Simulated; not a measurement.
# C6CrO6+ (doublet): energies up the ladder, part 2 of 2

Wanted for C6CrO6+ (doublet): energies up the ladder. Charge +1. Spin multiplicity 2.

Gaussian bases.

### Step 7. Single point, r2SCAN-D4/def2-TZVPP

Contents of input.yaml:

```yaml
crystal:
  periodic: [false, false, false]
  atoms:
    - { symbol: C, position_ang: [-1.105211, -1.40612754, -0.82204615] }
    - { symbol: O, position_ang: [-1.74141489, -2.19635195, -1.3035335] }
    - { symbol: C, position_ang: [0.60166567, 0.40342288, -1.8302135] }
    - { symbol: O, position_ang: [0.94767475, 0.61582588, -2.87721043] }
    - { symbol: C, position_ang: [1.10521058, 1.4061279, 0.82204642] }
    - { symbol: O, position_ang: [1.74141448, 2.19635237, 1.30353368] }
    - { symbol: C, position_ang: [1.60071521, -1.1384799, 0.12652196] }
    - { symbol: O, position_ang: [2.52390784, -1.77448822, 0.19170362] }
    - { symbol: C, position_ang: [-1.60071536, 1.13848068, -0.12652216] }
    - { symbol: O, position_ang: [-2.52390755, 1.77448954, -0.19170464] }
    - { symbol: C, position_ang: [-0.60166566, -0.40342379, 1.83021384] }
    - { symbol: O, position_ang: [-0.94767394, -0.61582791, 2.87721079] }
    - { symbol: Cr, position_ang: [-1.4e-07, 6.0e-08, 8.0e-08] }
magnetization:
  spin_polarized: true
  initial_magnetization: 1
total_charge: 1
basis:
  gaussian: { orbitals: def2-TZVPP }
hamiltonian:
  xc: r2scan
  dispersion: d4
```

Command:

```bash
> dft run input.yaml --threads 8 --pin off --max-ram 22528MiB --backend cpu --events-out ev --progress --plain --runs-dir out
```

Output:

```text
Warning: RAYON_NUM_THREADS=8 ignored (pool sized by the plan → 8); use --threads N
Engine: dft, x86_64-unknown-linux-gnu
Functional definition: r2SCAN
  parameter k0 = 0.174
  parameter k1 = 0.065
  parameter a1 = 4.9479
  exchange = r2scan_x(k0 = k0, k1 = k1, a1 = a1)
  correlation = r2scan_c
2405 factors; their error is unknown
mean field evaluation 1: about -46892.0906 eV, gradient 9.5e1 eV
mean field evaluation 2: about -46775.0994 eV, gradient 1.7e2 eV
mean field evaluation 4: about -46870.2245 eV, gradient 1.4e2 eV
mean field evaluation 8: about -46918.3205 eV, gradient 2.6e-1 eV
mean field evaluation 16: about -46918.3206 eV, gradient 3.8e-5 eV
mean field evaluation 32: about -46918.3206 eV, gradient 9.2e-4 eV
mean field evaluation 64: about -46918.0841 eV, gradient 3.8e-1 eV
mean field -46918.32062329 eV, -1724.2164805259 hartree, gradient 5.5e-6 eV, S^2 0.766960; 7 other end points of the search recorded, 0 dependent functions left out
reference -46918.32063688 eV, -1724.2164810253 hartree; 54, 53 occupied and 382, 383 virtual orbitals, 2405 factors
Total energy: -46918.45991789 eV, -1724.2215995079 hartree
```

Run time: 3.2 min. Hardware: 8 threads of Intel Xeon at 2.50GHz (Skylake/Cascade Lake), shared host; peak memory 3 GiB.

### Step 8. Single point, B3LYP-D4/def2-TZVPP

Edit input.yaml of step 7 so:

```diff
@@ -23,3 +23,3 @@
 hamiltonian:
-  xc: r2scan
+  xc: { name: B3LYP }
   dispersion: d4
```

Command:

```bash
> dft run input.yaml --threads 8 --pin off --max-ram 22528MiB --backend cpu --events-out ev --progress --plain --runs-dir out
```

Output:

```text
Warning: RAYON_NUM_THREADS=8 ignored (pool sized by the plan → 8); use --threads N
Engine: dft, x86_64-unknown-linux-gnu
Functional definition: B3LYP
  parameter a0 = 0.2
  parameter ax = 0.72
  parameter ac = 0.81
  exchange = (1 - a0 - ax)*slater_x + ax*b88_x + a0*exact_x
  correlation = (1 - ac)*vwn_rpa_c + ac*lyp_c
2481 factors; their error is unknown
mean field evaluation 1: about -46905.5734 eV, gradient 8.8e1 eV
mean field evaluation 2: about -46807.2998 eV, gradient 1.7e2 eV
mean field evaluation 4: about -46910.0137 eV, gradient 8.3e1 eV
mean field evaluation 8: about -46927.7853 eV, gradient 1.9e0 eV
mean field evaluation 16: about -46927.9482 eV, gradient 4.1e-3 eV
mean field evaluation 32: about -46927.9482 eV, gradient 1.1e-4 eV
mean field -46927.94815838 eV, -1724.5702859148 hartree, gradient 7.4e-6 eV, S^2 0.762320; 4 other end points of the search recorded, 0 dependent functions left out
reference -46927.94847867 eV, -1724.5702976852 hartree; 54, 53 occupied and 382, 383 virtual orbitals, 2481 factors
Total energy: -46928.76486317 eV, -1724.6002992623 hartree
```

Run time: 2.7 min. Hardware: 8 threads of Intel Xeon at 2.50GHz (Skylake/Cascade Lake), shared host; peak memory 4.7 GiB.

### Step 9. Single point, wB97M-V/def2-TZVPP

Edit input.yaml of step 8 so:

```diff
@@ -23,3 +23,2 @@
 hamiltonian:
-  xc: { name: B3LYP }
-  dispersion: d4
+  xc: { name: wB97M-V }
```

Command:

```bash
> dft run input.yaml --threads 8 --pin off --max-ram 22528MiB --backend cpu --events-out ev --progress --plain --runs-dir out
```

Output (excerpt; [...] marks lines left out):

```text
Warning: RAYON_NUM_THREADS=8 ignored (pool sized by the plan → 8); use --threads N
[...]
Functional definition: wB97M-V
[...]
  gx(w, u) = 1 - cx + cx01*u + cx10*w
  gss(w, u) = css00 + css04*u^4 + css10*w + css20*w^2 + css43*w^4*u^3
  gos(w, u) = cos00 + cos10*w + (cos20 + cos21*u)*w^2 + (cos60 + cos61*u)*w^6
[...]
      + integral(e_c_pw_mod_opposite_spin*gos(b97_w_opposite, b97_u_opposite)) + vv10(b, c)
2446 factors; their error is unknown
462 factors; integrals over basis functions are off by at most 5.2e-6 eV
[...]
mean field -46921.65375647 eV, -1724.3389709111 hartree, gradient 9.8e-6 eV, S^2 0.760403; 4 other end points of the search recorded, 0 dependent functions left out
reference -46921.65380979 eV, -1724.3389728704 hartree; 54, 53 occupied and 382, 383 virtual orbitals, 2446 factors
Total energy: -46921.65380979 eV, -1724.3389728704 hartree
```

Run time: 5.5 min. Hardware: 8 threads of Intel Xeon at 2.50GHz (Skylake/Cascade Lake), shared host; peak memory 5.9 GiB.

### Step 10. Single point, PBE0-D4/def2-TZVPP

Edit input.yaml of step 9 so:

```diff
@@ -23,2 +23,3 @@
 hamiltonian:
-  xc: { name: wB97M-V }
+  xc: pbe0
+  dispersion: d4
```

Command:

```bash
> dft run input.yaml --threads 8 --pin off --max-ram 22528MiB --backend cpu --events-out ev --progress --plain --runs-dir out
```

Output:

```text
Warning: RAYON_NUM_THREADS=8 ignored (pool sized by the plan → 8); use --threads N
Engine: dft, x86_64-unknown-linux-gnu
Functional definition: PBE0
  parameter a = 0.25
  parameter kappa = 0.804
  parameter beta = 0.06672455060314922
  exchange = (1 - a)*pbe_x(kappa = kappa, mu = beta*pi^2/3) + a*exact_x
  correlation = pbe_c(beta = beta)
2497 factors; their error is unknown
mean field evaluation 1: about -46882.1632 eV, gradient 8.0e1 eV
mean field evaluation 2: about -46796.2102 eV, gradient 1.6e2 eV
mean field evaluation 4: about -46889.9749 eV, gradient 6.4e1 eV
mean field evaluation 8: about -46900.7421 eV, gradient 9.4e-1 eV
mean field evaluation 16: about -46900.9432 eV, gradient 8.3e-3 eV
mean field evaluation 32: about -46900.9432 eV, gradient 2.7e-5 eV
mean field -46900.94316697 eV, -1723.5778707850 hartree, gradient 1.1e-5 eV, S^2 0.765849; 2 other end points of the search recorded, 0 dependent functions left out
reference -46900.94319977 eV, -1723.5778719903 hartree; 54, 53 occupied and 382, 383 virtual orbitals, 2497 factors
Total energy: -46901.38811485 eV, -1723.5942223180 hartree
```

Run time: 2.5 min. Hardware: 8 threads of Intel Xeon at 2.50GHz (Skylake/Cascade Lake), shared host; peak memory 4.7 GiB.

### Step 11. Single point, LDA/def2-TZVPP

Edit input.yaml of step 10 so:

```diff
@@ -23,3 +23,2 @@
 hamiltonian:
-  xc: pbe0
-  dispersion: d4
+  xc: lda
```

Command:

```bash
> dft run input.yaml --threads 8 --pin off --max-ram 22528MiB --backend cpu --events-out ev --progress --plain --runs-dir out
```

Output:

```text
Warning: RAYON_NUM_THREADS=8 ignored (pool sized by the plan → 8); use --threads N
Engine: dft, x86_64-unknown-linux-gnu
Functional definition: SPW92
  exchange = slater_x
  correlation = pw_c
2405 factors; their error is unknown
mean field evaluation 1: about -46691.5568 eV, gradient 1.1e2 eV
mean field evaluation 2: about -46550.8377 eV, gradient 1.9e2 eV
mean field evaluation 4: about -46681.5808 eV, gradient 1.3e2 eV
mean field evaluation 8: about -46724.9588 eV, gradient 2.0e-1 eV
mean field evaluation 16: about -46724.9589 eV, gradient 4.3e-5 eV
mean field evaluation 32: about -46724.9589 eV, gradient 3.1e-5 eV
mean field evaluation 64: about -46724.9589 eV, gradient 6.8e-6 eV
mean field -46724.95890935 eV, -1717.1105686041 hartree, gradient 6.8e-6 eV, S^2 0.756744; 6 other end points of the search recorded, 0 dependent functions left out
reference -46724.95895140 eV, -1717.1105701493 hartree; 54, 53 occupied and 382, 383 virtual orbitals, 2405 factors
Total energy: -46724.95895140 eV, -1717.1105701493 hartree
```

Wall time 57 s (8 threads of Intel Xeon at 2.50GHz (Skylake/Cascade Lake), shared host); peak memory 2.8 GiB.

### Step 12. Single point, PBE0-D4/def2-SVP

Edit input.yaml of step 11 so:

```diff
@@ -21,4 +21,5 @@
 basis:
-  gaussian: { orbitals: def2-TZVPP }
+  gaussian: { orbitals: def2-SVP }
 hamiltonian:
-  xc: lda
+  xc: pbe0
+  dispersion: d4
```

Command:

```bash
> dft run input.yaml --threads 8 --pin off --max-ram 22528MiB --backend cpu --events-out ev --progress --plain --runs-dir out
```

Output:

```text
Warning: RAYON_NUM_THREADS=8 ignored (pool sized by the plan → 8); use --threads N
Engine: dft, x86_64-unknown-linux-gnu
Functional definition: PBE0
  parameter a = 0.25
  parameter kappa = 0.804
  parameter beta = 0.06672455060314922
  exchange = (1 - a)*pbe_x(kappa = kappa, mu = beta*pi^2/3) + a*exact_x
  correlation = pbe_c(beta = beta)
1999 factors; integrals over basis functions are off by at most 8.8e-4 eV
mean field evaluation 1: about -46856.3420 eV, gradient 7.3e1 eV
mean field evaluation 2: about -46768.3863 eV, gradient 1.3e2 eV
mean field evaluation 4: about -46859.0159 eV, gradient 6.8e1 eV
mean field evaluation 8: about -46874.7581 eV, gradient 1.2e0 eV
mean field evaluation 16: about -46875.4683 eV, gradient 4.9e-3 eV
mean field evaluation 32: about -46875.4683 eV, gradient 4.2e-5 eV
mean field -46875.46825852 eV, -1722.6416851670 hartree, gradient 5.2e-6 eV, S^2 0.765746; 4 other end points of the search recorded, 0 dependent functions left out
reference -46875.46829551 eV, -1722.6416865264 hartree; 54, 53 occupied and 145, 146 virtual orbitals, 1999 factors
Total energy: -46875.91321059 eV, -1722.6580368541 hartree
```

It took 27 s on 8 threads of Intel Xeon at 2.50GHz (Skylake/Cascade Lake), shared host; peak memory 1.1 GiB.

### Step 13. Single point, PBE-D4/def2-SVP

Edit input.yaml of step 12 so:

```diff
@@ -23,3 +23,3 @@
 hamiltonian:
-  xc: pbe0
+  xc: pbe
   dispersion: d4
```

Command:

```bash
> dft run input.yaml --threads 8 --pin off --max-ram 22528MiB --backend cpu --events-out ev --progress --plain --runs-dir out
```

Output:

```text
Warning: RAYON_NUM_THREADS=8 ignored (pool sized by the plan → 8); use --threads N
Engine: dft, x86_64-unknown-linux-gnu
Functional definition: PBE
  parameter kappa = 0.804
  parameter beta = 0.06672455060314922
  exchange = pbe_x(kappa = kappa, mu = beta*pi^2/3)
  correlation = pbe_c(beta = beta)
2203 factors; their error is unknown
mean field evaluation 1: about -46847.2832 eV, gradient 9.1e1 eV
mean field evaluation 2: about -46718.7950 eV, gradient 1.6e2 eV
mean field evaluation 4: about -46829.4288 eV, gradient 1.2e2 eV
mean field evaluation 8: about -46877.2560 eV, gradient 9.5e-2 eV
mean field evaluation 16: about -46877.0245 eV, gradient 2.7e-1 eV
mean field evaluation 32: about -46877.0168 eV, gradient 4.0e-3 eV
mean field -46877.25606064 eV, -1722.7073856832 hartree, gradient 1.7e-5 eV, S^2 0.757511; 6 other end points of the search recorded, 0 dependent functions left out
reference -46877.25611694 eV, -1722.7073877520 hartree; 54, 53 occupied and 145, 146 virtual orbitals, 2203 factors
Total energy: -46877.76739793 eV, -1722.7261769818 hartree
```

Run time: 30 s. Hardware: 8 threads of Intel Xeon at 2.50GHz (Skylake/Cascade Lake), shared host; peak memory 0.83 GiB.

### Step 14. The levels compared

| level | C1–O2 (Å) | C1–Cr13 (Å) | C3–O4 (Å) | rotational constants (MHz) | highest frequency (cm⁻¹) | CPU time |
| --- | --- | --- | --- | --- | --- | --- |
| PBE0-D4/def2-TZVP | 1.1230 | 1.9684 | 1.1230 | 659, 658.99, 588.85 | - | 1.7 h |
| PBE0-D4/def2-SVP | 1.1280 | 1.9613 | 1.1280 | 656.79, 656.78, 596.83 | 2312 | 14 min |

Constants are for the commonest isotopes at the equilibrium geometry; times are CPU times of the relaxations.

### Step 15. Total energies

| level | energy (eV) | CPU time |
| --- | --- | --- |
| PBE-D4/def2-TZVPP | -46903.2079 | 10 min |
| r2SCAN-D4/def2-TZVPP | -46918.4599 | 23 min |
| B3LYP-D4/def2-TZVPP | -46928.7649 | 20 min |
| wB97M-V/def2-TZVPP | -46921.6538 | 41 min |
| PBE0-D4/def2-TZVPP | -46901.3881 | 18 min |
| LDA/def2-TZVPP | -46724.9590 | 6 min |
| PBE0-D4/def2-SVP | -46875.9132 | 3 min |
| PBE-D4/def2-SVP | -46877.7674 | 3.4 min |

### Step 16. Outcome

The summary covers parts 1 to 2.

| quantity | value |
| --- | --- |
| C1–O2 at PBE0-D4/def2-SVP | 1.128 Å |
| C1–Cr13 at PBE0-D4/def2-SVP | 1.961 Å |
| C3–O4 at PBE0-D4/def2-SVP | 1.128 Å |
| frequencies at PBE0-D4/def2-SVP | 67 to 2312 cm⁻¹ |
| energy at PBE-D4/def2-SVP | -46877.767 eV |

In words: The C1–O2 distance spreads over 0.005 Å, from PBE0-D4/def2-TZVP (shortest) to PBE0-D4/def2-SVP. No mode is imaginary, so the geometry is a minimum. These totals serve in differences with atoms or fragments at the same level; alone they don't rank the methods.
